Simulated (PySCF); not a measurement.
# CBrF3: the cost of one run

Computed with PySCF 2.14.0. Level: levels as typed in each script, gas phase, geometry from GFN2-xTB.

### Step 1. The system as given

SMILES `FC(F)(F)Br`, 5 atoms, charge 0, spin multiplicity 1.

Bond lengths: F1–C2 1.319 Å, C2–F3 1.319 Å, C2–F4 1.319 Å, C2–Br5 1.940 Å. Angles: F1–C2–F3 108.9°, F1–C2–F4 108.9°, F1–C2–Br5 110.1°, F3–C2–F4 108.9°, F3–C2–Br5 110.1°, F4–C2–Br5 110.1°.

Geometry (Å):

| atom | x (Å) | y (Å) | z (Å) |
| --- | --- | --- | --- |
| F1 | -1.27124 | -1.21129 | -0.25866 |
| C2 | -0.81857 | -0.00003 | 0.00000 |
| F3 | -1.27125 | 0.38165 | 1.17834 |
| F4 | -1.27123 | 0.82966 | -0.91969 |
| Br5 | 1.12100 | 0.00000 | 0.00000 |

### Step 2. Density, bond paths and surface potential (PBE/def2-tzvp)

The input, input.py:

```python
import numpy as np
from pyscf import gto, scf, dft
from pyscf.scf import atom_ks, atom_hf
from scipy.linalg import block_diag

def solve(mol, dm0=None, hcore=None):
    mf = (dft.UKS if mol.spin else dft.RKS)(mol, xc='pbe')
    mf.grids.level = 3
    mf = mf.density_fit(auxbasis='def2-universal-jkfit')
    mf.conv_tol, mf.max_cycle = 1e-8, 80
    if hcore is not None:
        mf.get_hcore = lambda *args: hcore
    mf.kernel(dm0)
    if not mf.converged:
        mf = mf.newton().run(mf.mo_coeff, mf.mo_occ, max_cycle=30)
    assert mf.converged, 'SCF not converged'
    return mf

mol = gto.M(atom='''
F     -1.27124    -1.21129    -0.25866
C     -0.81857    -0.00003     0.00000
F     -1.27125     0.38165     1.17834
F     -1.27123     0.82966    -0.91969
Br     1.12100     0.00000     0.00000
''', basis='def2-tzvp', charge=0, spin=0, verbose=4)
mf = solve(mol)
mf.analyze()
# spherically averaged free atoms, for the promolecule
atm = atom_ks.get_atm_nrks(mol, xc='pbe')
pro = block_diag(*[(atm[a[0]][2] * atm[a[0]][3]) @ atm[a[0]][2].T for a in mol._atom])
np.savez('result.npz', e=mf.e_tot, c=mf.mo_coeff, occ=mf.mo_occ, eps=mf.mo_energy, pro=pro, dip=mf.dip_moment(verbose=0), s2=mf.spin_square()[0])
```

Launch:

```
OMP_NUM_THREADS=1 python input.py
```

**Question.** How long does this run take on 1 thread of AMD EPYC 7R43 (Zen 3), shared host, and how much memory does it need?

About 15 s, with a peak of 0.56 GiB.
